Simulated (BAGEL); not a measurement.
**HF/STO-3G (density fitting with qzvpp-jkfit) run of C2H2BF (SMILES C#CBF)**

Aim: the energy change on altering one bond length of C2H2BF at HF/STO-3G (density fitting with qzvpp-jkfit), from 2 runs. 

The calculation is run with BAGEL 1.2.2.

21 further runs of the same task are left out: 21 set aside as unsound or not needed.

### Step 1. Starting point

The species is C2H2BF (6 atoms), meant as a singlet with charge 0. As SMILES, `C#CBF`. Geometry: relaxed at PBE0-D4/def2-TZVP.

Bond lengths: C1–C2 1.206 Å, C2–B3 1.520 Å, B3–F4 1.320 Å, C1–H5 1.066 Å, B3–H6 1.195 Å. Angles: C1–C2–B3 177.2°, C2–B3–F4 119.6°, C2–C1–H5 179.5°, C2–B3–H6 122.2°, F4–B3–H6 118.2°.

### Step 2. A single-point energy at HF/STO-3G (density fitting with qzvpp-jkfit)

job.json

```json
{ "bagel" : [

{
  "title" : "molecule",
  "basis" : "sto-3g",
  "df_basis" : "qzvpp-jkfit",
  "angstrom" : true,
  "geometry" : [
    { "atom" : "C", "xyz" : [   -0.021100,    0.988400,   -1.258500 ] },
    { "atom" : "C", "xyz" : [    0.000900,    0.222400,   -0.327200 ] },
    { "atom" : "B", "xyz" : [    0.026000,   -0.684600,    0.891800 ] },
    { "atom" : "F", "xyz" : [    0.064900,   -1.994400,    0.729000 ] },
    { "atom" : "H", "xyz" : [   -0.040400,    1.658500,   -2.087600 ] },
    { "atom" : "H", "xyz" : [    0.011700,   -0.254300,    2.006400 ] }
  ]
},
{
  "title" : "hf"
},
{
  "title" : "print",
  "file" : "orbitals.molden",
  "orbitals" : true
}

]}
```

The run is started by

```sh
$ BAGEL_NUM_THREADS=1 BAGEL job.json > job.out
```

What it wrote:

```text
* using 1 threads per process

  ===============================================================
  ===============================================================

  *** Geometry ***

  { "atom" : "C", "xyz" : [     -0.039873,      1.867805,     -2.378220 ] },
  { "atom" : "C", "xyz" : [      0.001701,      0.420275,     -0.618318 ] },
  { "atom" : "B", "xyz" : [      0.049133,     -1.293707,      1.685258 ] },
  { "atom" : "F", "xyz" : [      0.122643,     -3.768870,      1.377610 ] },
  { "atom" : "H", "xyz" : [     -0.076345,      3.134111,     -3.944992 ] },
  { "atom" : "H", "xyz" : [      0.022110,     -0.480557,      3.791546 ] },

  Number of auxiliary basis functions:      338

  Since a DF basis is specified, we compute 2- and 3-index integrals:
    o Being stored without compression. Storage requirement is 0.001 GB

  Number of basis functions:       22
  Number of electrons      :       28

    * METHOD: MOLECULE                             0.08

  *** RHF ***

  === Nuclear Repulsion ===
    82.5902523211

      * DIIS with orbital gradients will be used.

  === RHF iteration (sto-3g) ===
      0       -198.28212208          0.01907488           0.01
      1       -198.34562556          0.00514893           0.00
      2       -198.34988259          0.00123746           0.00
      3       -198.35026397          0.00039660           0.00
      4       -198.35028440          0.00017073           0.00
      5       -198.35029320          0.00008370           0.00
      6       -198.35029687          0.00002843           0.00
      7       -198.35029729          0.00000650           0.00
      8       -198.35029731          0.00000136           0.00
      9       -198.35029731          0.00000048           0.00
     10       -198.35029731          0.00000022           0.00
     11       -198.35029731          0.00000009           0.00
     12       -198.35029731          0.00000003           0.00
     13       -198.35029731          0.00000002           0.00
     14       -198.35029731          0.00000001           0.00
    * SCF iteration converged.

    * Permanent dipole moment:
           (    0.006862,    -0.232341,     0.154682) a.u.

    * METHOD: HF                                   0.12

    * METHOD: PRINT                                0.00

  ===============================================================
```

Wall time 0.48 s (1 thread of Intel Xeon Platinum 8488C (Sapphire Rapids), shared host).

### Step 3. The distorted shape, same level

hf.json

```json
{ "bagel": [

{
  "title": "molecule",
  "basis": "sto-3g",
  "df_basis": "qzvpp-jkfit",
  "angstrom": true,
  "geometry": [
    { "atom": "C", "xyz": [      -0.026934,       1.184851,      -1.234082 ] },
    { "atom": "C", "xyz": [      -0.004934,       0.418851,      -0.302782 ] },
    { "atom": "B", "xyz": [       0.020166,      -0.488149,       0.916218 ] },
    { "atom": "F", "xyz": [       0.064900,      -1.994400,       0.729000 ] },
    { "atom": "H", "xyz": [      -0.046234,       1.854951,      -2.063182 ] },
    { "atom": "H", "xyz": [       0.005866,      -0.057849,       2.030818 ] }
  ]
},

{ "title": "hf" },

{ "title": "print", "file": "orbitals.molden", "orbitals": true }

]}
```

The run is started by

```sh
$ BAGEL_NUM_THREADS=1 BAGEL hf.json > hf.out
```

What it wrote:

```text
* using 1 threads per process

  ===============================================================
  ===============================================================

  *** Geometry ***

  { "atom" : "C", "xyz" : [     -0.050898,      2.239044,     -2.332077 ] },
  { "atom" : "C", "xyz" : [     -0.009324,      0.791514,     -0.572175 ] },
  { "atom" : "B", "xyz" : [      0.038108,     -0.922468,      1.731401 ] },
  { "atom" : "F", "xyz" : [      0.122643,     -3.768870,      1.377610 ] },
  { "atom" : "H", "xyz" : [     -0.087370,      3.505349,     -3.898849 ] },
  { "atom" : "H", "xyz" : [      0.011085,     -0.109319,      3.837690 ] },

  Number of auxiliary basis functions:      338

  Since a DF basis is specified, we compute 2- and 3-index integrals:
    o Being stored without compression. Storage requirement is 0.001 GB

  Number of basis functions:       22
  Number of electrons      :       28

    * METHOD: MOLECULE                             0.13

  *** RHF ***

  === Nuclear Repulsion ===
    78.9679428230

      * DIIS with orbital gradients will be used.

  === RHF iteration (sto-3g) ===
      0       -198.21200307          0.02341044           0.01
      1       -198.30311714          0.00817527           0.00
      2       -198.31248078          0.00210725           0.00
      3       -198.31338973          0.00114773           0.00
      4       -198.31356296          0.00038007           0.00
      5       -198.31362512          0.00008845           0.00
      6       -198.31362807          0.00005164           0.00
      7       -198.31362943          0.00001685           0.00
      8       -198.31362957          0.00000463           0.00
      9       -198.31362957          0.00000207           0.00
     10       -198.31362957          0.00000097           0.00
     11       -198.31362958          0.00000025           0.01
     12       -198.31362958          0.00000012           0.00
     13       -198.31362958          0.00000006           0.00
     14       -198.31362958          0.00000003           0.00
     15       -198.31362958          0.00000001           0.00
     16       -198.31362958          0.00000001           0.00
    * SCF iteration converged.

    * Permanent dipole moment:
           (    0.015059,    -0.510521,     0.184468) a.u.

    * METHOD: HF                                   0.18

    * METHOD: PRINT                                0.00

  ===============================================================
```

It took 0.61 s on 1 thread of Intel Xeon Platinum 8488C (Sapphire Rapids), shared host.

### Step 4. What came out

At HF/STO-3G (density fitting with qzvpp-jkfit):

| quantity | value |
| --- | --- |
| first shape: total energy | -198.35030 Eh |
| first shape: dipole moment | 0.71 D |
| first shape: HOMO energy | -9.30 eV |
| first shape: LUMO energy | 6.02 eV |
| first shape: HOMO–LUMO gap | 15.32 eV |
| distorted shape: total energy | -198.31363 Eh |
| distorted shape: dipole moment | 1.38 D |
| distorted shape: HOMO energy | -9.46 eV |
| distorted shape: LUMO energy | 5.34 eV |
| distorted shape: HOMO–LUMO gap | 14.80 eV |
| energy change with the B3–F4 bond stretched from 1.320 to 1.519 Å | 0.998 eV |

**Reading.** With the B3–F4 bond stretched from 1.320 to 1.519 Å the energy rises by 1.00 eV (23.0 kcal/mol). The first shape isn't relaxed at this level, so the change isn't measured from a minimum. The minimal basis adds a large error of its own.
